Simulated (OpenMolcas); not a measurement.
# Pd³⁺ among point charges: CASSCF and CASPT2 levels and susceptibility

How does a field of 6 point charges split the states of Pd³⁺, and what χT follows?

Method: state-averaged CASSCF and CASPT2, spin-orbit coupling by RASSI with atomic mean-field integrals. Code: OpenMolcas 26.06.

## Step 1: What is computed

| Item | Value |
| --- | --- |
| Species | Pd³⁺ (palladium, Z = 46, 43 electrons) |
| Basis | ANO-RCC-VTZP [7s6p4d2f1g], 68 functions |
| Scalar Hamiltonian | DKH2, point nucleus |
| Inactive shells | 1s 2s 2p 3s 3p 3d 4s 4p |
| Active space | 7 electrons in 5 orbitals (4d) |
| Some configurations of this space | 4d7 |
| Orbitals | optimised for each spin and parity, averaged over all roots |

The outer shells:

4d7
```
4d [↑↓][↑↓][↑ ][↑ ][↑ ]
```

The ion sits among 6 point charges of -1.7 e arranged as an octahedron (Oh), 2 Å from the ion.

Each step is its own input file, run in one work folder so that later steps find the files of earlier ones. Labels, J, g values, rates, χT and fits are worked out afterwards by a script from the matrices that RASSI stores. The input lists half of the charges; inversion (Group=XYZ) makes the rest.

## Step 2: Basis and integrals

a.inp reads:

```
&GATEWAY
Coord
1

Pd 0.0 0.0 0.0
Basis=ANO-RCC-VTZP
Group=XYZ
NoMove
AngMom=0.0 0.0 0.0
AMFI
XField
3 Angstrom 0
2.000000 0.000000 0.000000 -1.700000
0.000000 2.000000 0.000000 -1.700000
0.000000 0.000000 2.000000 -1.700000
&SEWARD
```

What it wrote:

```text
Basis set label: PD.ANO-RCC...7S6P4D2F1G.

      Electronic valence basis set:
      ------------------
      Associated Effective Charge  46.000000 au
      Associated Actual Charge     46.000000 au
      Nuclear Model: Point charge

      Shell  nPrim  nBasis  Cartesian Spherical Contaminant
         s      21       7        X
         p      18       6        X
         d      13       4                 X
         f       6       2                 X
         g       4       1                 X
                  Relativistic Douglas-Kroll-Hess integrals:
                    - DKH order of Hamiltonian: 2
                    - DKH order of Properties : 0
                  Atomic mean-field integrals
```

## Step 3: CASSCF: quartets of even parity, 10 roots

a.inp reads:

```
&RASSCF
FileOrb=start.orb
Symmetry=1
Spin=4
nActEl=7 0 0
Inactive=9 9
Ras2=5 0
CIRoot=10 10 1
SDav=10
CIMx=300
Iter=120 100
PrWF=0.3
OrbListing=Nothing
MaxOrb=0
>>> COPY $Project.JobIph JOB001
```

start.orb holds the contracted functions of the basis, ordered by shell, or the orbitals of the step before.

What it wrote, cut to the lines that bear on the results:

```text
[...]
      Number of active orbitals                  5
[...]
      Spin quantum number                      1.5
[...]
      Active orbitals                            5   0
[...]
      Number of CSFs                            10
      Number of root(s) required                10
[...]
      Convergence after  9 iterations
[...]
      Natural orbitals and occupation numbers for root  1
      sym 1:   1.106572   1.893428   1.000000   1.893428   1.106572
      Natural orbitals and occupation numbers for root  2
      sym 1:   1.901380   1.901380   1.098620   1.098620   1.000000
      Natural orbitals and occupation numbers for root  3
      sym 1:   1.903443   1.903443   1.096557   1.000000   1.096557
::    RASSCF root number  1 Total energy:  -5048.01265606
::    RASSCF root number  2 Total energy:  -5048.01265606
::    RASSCF root number  3 Total energy:  -5048.01265606
[...]
::    RASSCF root number  7 Total energy:  -5047.96182653
::    RASSCF root number  8 Total energy:  -5047.92526921
::    RASSCF root number  9 Total energy:  -5047.92526921
::    RASSCF root number 10 Total energy:  -5047.92526921
```

## Step 4: CASSCF: doublets of even parity, 40 roots

a.inp reads:

```
&RASSCF
FileOrb=start.orb
Symmetry=1
Spin=2
nActEl=7 0 0
Inactive=9 9
Ras2=5 0
CIRoot=40 40 1
SDav=40
CIMx=300
Iter=120 100
PrWF=0.3
OrbListing=Nothing
MaxOrb=0
>>> COPY $Project.JobIph JOB002
```

What it wrote, cut to the lines that bear on the results:

```text
[...]
      Number of active orbitals                  5
[...]
      Spin quantum number                      0.5
[...]
      Active orbitals                            5   0
[...]
      Number of CSFs                            40
      Number of root(s) required                40
[...]
      Convergence after  7 iterations
[...]
      Natural orbitals and occupation numbers for root  1
      sym 1:   0.195612   1.941374   1.022258   1.939129   1.901627
      Natural orbitals and occupation numbers for root  2
      sym 1:   1.022258   1.913379   0.195612   1.915624   1.953126
      Natural orbitals and occupation numbers for root  3
      sym 1:   1.026240   1.908345   1.090554   1.094756   1.880106
::    RASSCF root number  1 Total energy:  -5047.95138570
::    RASSCF root number  2 Total energy:  -5047.95138570
::    RASSCF root number  3 Total energy:  -5047.93297971
[...]
::    RASSCF root number 27 Total energy:  -5047.87705171
::    RASSCF root number 28 Total energy:  -5047.87705171
::    RASSCF root number 29 Total energy:  -5047.83264226
::    RASSCF root number 30 Total energy:  -5047.83264226
```

## Step 5: RASSI: spin-orbit coupling between the states

a.inp reads:

```
&RASSI
NrOfJobIphs=2 10 40
1 2 3 4 5 6 7 8 9 10
1 2 3 4 5 6 7 8 9 10 11 12 13 14 15 16 17 18 19 20 21 22 23 24 25 26 27
28 29 30 31 32 33 34 35 36 37 38 39 40
IphNames
JOB001
JOB002
EJob
SpinOrbit
DIPRint=1.0
SOCoupling=1000.0
Subsets=2
Property=9
'ANGMOM' 1 'ANGMOM' 2 'ANGMOM' 3 'MLTPL  1' 1 'MLTPL  1' 2 'MLTPL  1' 3
'AMFI' 1 'AMFI' 2 'AMFI' 3
SOProperty=3
'ANGMOM' 1 'ANGMOM' 2 'ANGMOM' 3
```

What it wrote:

```text
SPIN-FREE ENERGIES:
  (Shifted by EMIN (a.u.) =      -5048.0126560629)

 SF State       Relative EMIN(au)   Rel lowest level(eV)    D:o, cm**(-1)      L_eff

     1             0.0000000000        0.0000000000              0.0000         3.0
     2             0.0000000000        0.0000000000              0.0000         3.0
     3             0.0000000000        0.0000000000              0.0000         3.0
     4             0.0232224825        0.6319159419           5096.7458         3.0
     5             0.0232224825        0.6319159419           5096.7458         3.0
     6             0.0232224825        0.6319159419           5096.7458         3.0
     7             0.0508295307        1.3831419932          11155.7925         3.0
    11             0.0612703661        1.6672515984          13447.2910         4.0
    12             0.0612703661        1.6672515984          13447.2910         4.0
    13             0.0796763554        2.1681040822          17486.9387         4.3
    14             0.0796763554        2.1681040822          17486.9387         4.3
    15             0.0796763554        2.1681040822          17486.9387         4.3
    16             0.0809731536        2.2033917570          17771.5530         3.9
    17             0.0809731536        2.2033917570          17771.5530         3.9
    18             0.0809731536        2.2033917570          17771.5530         3.9
    10             0.0873868518        2.3779173781          19179.1971         1.1
     8             0.0873868518        2.3779173781          19179.1971         1.1
     9             0.0873868518        2.3779173781          19179.1971         1.1
    19             0.0955469180        2.5999640913          20970.1246         4.0
    20             0.1017649394        2.7691650719          22334.8226         2.8
    21             0.1017649394        2.7691650719          22334.8226         2.8
    22             0.1017649394        2.7691650719          22334.8226         2.8
    23             0.1124310545        3.0594048495          24675.7642         4.5
    24             0.1124310545        3.0594048495          24675.7642         4.5
    25             0.1124310545        3.0594048495          24675.7642         4.5
    26             0.1138103165        3.0969364816          24978.4773         4.7
    27             0.1138103165        3.0969364816          24978.4773         4.7
    28             0.1138103165        3.0969364816          24978.4773         4.7
    29             0.1214571684        3.3050179204          26656.7673         4.3
    30             0.1214571684        3.3050179204          26656.7673         4.3
    31             0.1333271276        3.6280159663          29261.9222         3.0
    32             0.1333271276        3.6280159663          29261.9222         3.0
    33             0.1333271276        3.6280159663          29261.9222         3.0
    34             0.1346351934        3.6636102512          29549.0095         4.2
    35             0.1346351934        3.6636102512          29549.0095         4.2
    36             0.1346351934        3.6636102512          29549.0095         4.2
    37             0.1356043566        3.6899825235          29761.7162         3.2
    38             0.1356043566        3.6899825235          29761.7162         3.2
    39             0.1800138063        4.8984252131          39508.4638         3.0
    40             0.1800138063        4.8984252131          39508.4638         3.0
Eigenvalues of complex Hamiltonian:
   -----------------------------------
  (Shifted by EMIN (a.u.) =      -5048.0126560629)

 SO State       Relative EMIN(au)   Rel lowest level(eV)    D:o, cm**(-1)     J-value

     1            -0.0110060613        0.0000000000              0.0000         3.5
     2            -0.0110060613        0.0000000000              0.0000         3.5
     3            -0.0072773327        0.1014638731            818.3613         2.9
     4            -0.0072773327        0.1014638731            818.3613         2.9
     5            -0.0072773327        0.1014638730            818.3613         3.8
     6            -0.0072773327        0.1014638730            818.3613         3.8
     7            -0.0007806412        0.2782478557           2244.2203         3.2
     8            -0.0007806412        0.2782478558           2244.2203         2.8
     9            -0.0007806412        0.2782478557           2244.2203         3.2
    10            -0.0007806412        0.2782478558           2244.2203         2.8
    11             0.0040223432        0.4089437194           3298.3535         2.4
    12             0.0040223432        0.4089437194           3298.3535         2.4
    13             0.0208959926        0.8680991088           7001.6915         2.6
    14             0.0208959926        0.8680991088           7001.6915         2.6
    15             0.0208959926        0.8680991089           7001.6915         3.1
    16             0.0208959926        0.8680991089           7001.6915         3.0
    17             0.0212454836        0.8776092447           7078.3959         2.8
    18             0.0212454836        0.8776092447           7078.3959         2.8
    19             0.0244543501        0.9649269502           7782.6607         2.1
    20             0.0244543501        0.9649269502           7782.6607         2.1
    21             0.0244543501        0.9649269501           7782.6607         2.3
    22             0.0244543501        0.9649269501           7782.6607         2.3
    23             0.0259810202        1.0064697602           8117.7261         2.4
    24             0.0259810202        1.0064697602           8117.7261         2.4
    25             0.0521791164        1.7193562739          13867.5436         2.3
    26             0.0521791164        1.7193562739          13867.5436         2.2
    27             0.0521791164        1.7193562739          13867.5436         2.2
    28             0.0521791164        1.7193562739          13867.5436         2.3
    29             0.0591150440        1.9080924785          15389.8037         3.4
    30             0.0591150440        1.9080924785          15389.8037         3.3
    31             0.0591150440        1.9080924785          15389.8037         3.3
    32             0.0591150440        1.9080924785          15389.8037         3.4
    33             0.0738211701        2.3082665567          18617.4253         3.8
    34             0.0738211701        2.3082665567          18617.4253         3.9
    35             0.0738211701        2.3082665567          18617.4253         3.4
    36             0.0738211701        2.3082665567          18617.4253         3.2
    37             0.0791830687        2.4541712517          19794.2261         1.9
    38             0.0791830687        2.4541712517          19794.2261         1.9
    39             0.0791830687        2.4541712516          19794.2261         1.9
    40             0.0791830687        2.4541712516          19794.2261         1.9
    41             0.0811061626        2.5065013019          20216.2964         2.2
Weights of the five most important spin-orbit-free states for each spin-orbit state.

 SO State  Total energy (au)           Spin-free states, spin, and weights
 -------------------------------------------------------------------------------------------------------
    1        -0.011006       1 1.5  0.3222    2 1.5  0.3222    3 1.5  0.3222   19 0.5  0.0085    6 1.5  0.0066
    2        -0.011006       1 1.5  0.3222    2 1.5  0.3222    3 1.5  0.3222   19 0.5  0.0085    4 1.5  0.0066
    3        -0.007277       3 1.5  0.4365    2 1.5  0.2840    1 1.5  0.1744    5 1.5  0.0320    4 1.5  0.0312
    4        -0.007277       3 1.5  0.4236    2 1.5  0.2911    1 1.5  0.1802    5 1.5  0.0313    4 1.5  0.0311
    5        -0.007277       1 1.5  0.4206    2 1.5  0.3122    3 1.5  0.1620    6 1.5  0.0343    4 1.5  0.0269
    6        -0.007277       1 1.5  0.4179    2 1.5  0.3059    3 1.5  0.1711    6 1.5  0.0333    4 1.5  0.0271
    7        -0.000781       3 1.5  0.3401    2 1.5  0.3054    1 1.5  0.1744    6 1.5  0.0558    5 1.5  0.0492
    8        -0.000781       1 1.5  0.3739    2 1.5  0.2394    3 1.5  0.2066    4 1.5  0.0608    5 1.5  0.0460
    9        -0.000781       3 1.5  0.3410    2 1.5  0.3079    1 1.5  0.1711    6 1.5  0.0535    5 1.5  0.0535
   10        -0.000781       1 1.5  0.3739    2 1.5  0.2405    3 1.5  0.2055    5 1.5  0.0527    4 1.5  0.0505
   11         0.004022       1 1.5  0.3210    2 1.5  0.3210    3 1.5  0.3210    6 1.5  0.0107    4 1.5  0.0107
   12         0.004022       1 1.5  0.3210    2 1.5  0.3210    3 1.5  0.3210    6 1.5  0.0107    4 1.5  0.0107
```

Time for these steps: 9.5 s (1 thread, shared host).

States without spin-orbit coupling:

```csv
state,degeneracy,E (cm-1),free-ion L (%)
4T1,3,0,F (98)
4T2,3,5097,F (100)
4A2,1,11156,F (100)
2E,2,13447,G (58)
2T1,3,17487,G (70)
2T2,3,17772,G (85)
4T1,3,19179,P (98)
2A1,1,20970,G (100)
2T1,3,22335,P (67)
2T2,3,24676,H (72)
2T1,3,24978,H (78)
2E,2,26657,H (66)
2T2,3,29262,D (74)
2T1,3,29549,H (62)
2E,2,29762,D (55)
2T2,3,39508,F (97)
2T1,3,40384,F (93)
2A2,1,40769,F (100)
2E,2,61354,D (100)
2T2,3,61720,D (96)
```

With spin-orbit coupling:

| E (cm-1) | Degeneracy | Label | 2S+1 | g |
| --- | --- | --- | --- | --- |
| 0.0 | 2 | Γ6 | 4 | 4.80 4.80 4.80 |
| 818.4 | 4 | Γ8 | 4 |  |
| 2244 | 4 | Γ8 | 4 |  |
| 3298 | 2 | Γ7 | 4 | 0.12 0.12 0.12 |
| 7002 | 4 | Γ8 | 4 |  |
| 7078 | 2 | Γ6 | 4 | 2.82 2.82 2.82 |
| 7783 | 4 | Γ8 | 4 |  |
| 8118 | 2 | Γ7 | 4 | 2.07 2.07 2.07 |
| 13868 | 4 | Γ8 | 4 |  |
| 15390 | 4 | Γ8 | 2 |  |
| 18617 | 4 | Γ8 | 2 |  |
| 19794 | 4 | Γ8 | 2 |  |
| 20216 | 2 | Γ7 | 4 | 1.96 1.96 1.96 |
| 20415 | 2 | Γ6 | 2 | 0.11 0.11 0.11 |
| 20580 | 4 | Γ8 | 4 |  |
| 20971 | 4 | Γ8 | 2 |  |
| 21452 | 2 | Γ7 | 2 | 0.76 0.76 0.76 |
| 22040 | 2 | Γ6 | 4 | 2.22 2.22 2.22 |
| 22854 | 2 | Γ6 | 2 | 1.44 1.44 1.44 |
| 25171 | 4 | Γ8 | 2 |  |
| 26601 | 2 | Γ7 | 2 | 2.55 2.55 2.55 |
| 26987 | 2 | Γ6 | 2 | 1.69 1.69 1.69 |
| 26998 | 4 | Γ8 | 2 |  |
| 27130 | 2 | Γ6 | 2 | 2.83 2.83 2.83 |

Principal g values are given for doublets only; a zero marks a field direction without first-order Zeeman splitting.

Powder χT (cm³ K/mol): 2.17 at 2 K, 2.18 at 5 K, 2.21 at 10 K, 2.26 at 20 K, 2.41 at 50 K, 2.65 at 100 K, 2.90 at 150 K, 3.14 at 200 K, 3.36 at 250 K, 3.55 at 300 K.

A ligand-field fit to the states below 45000 cm-1 gives 10Dq = 5782 cm-1, B = 995 cm-1 and C = 4026 cm-1 (C/B = 4.05), with a deviation of 117 cm-1.

Orbitals of the lowest block (energies include the constant potential of the surroundings):

```csv
shell,space,energy (hartree),mean occupation,⟨r²⟩ (bohr²)
1s,inactive,-897.9072,2.000,0.00133
2s,inactive,-133.2332,2.000,0.0224
2p,inactive,-119.1665,6.000,0.0177
3s,inactive,-24.4132,2.000,0.163
3p,inactive,-19.6560,6.000,0.165
3d,inactive,-12.0799,10.000,0.151
4s,inactive,-2.6772,2.000,1.01
4p,inactive,-1.2023,6.000,1.21
4d,RAS2,,7.000,2.02
```

(Part 1 of 2 ends here.)

Run times: of two timed runs behind this, the shorter took 6.2 s of wall time and the longer 9.5 s, on one thread (processor not recorded).
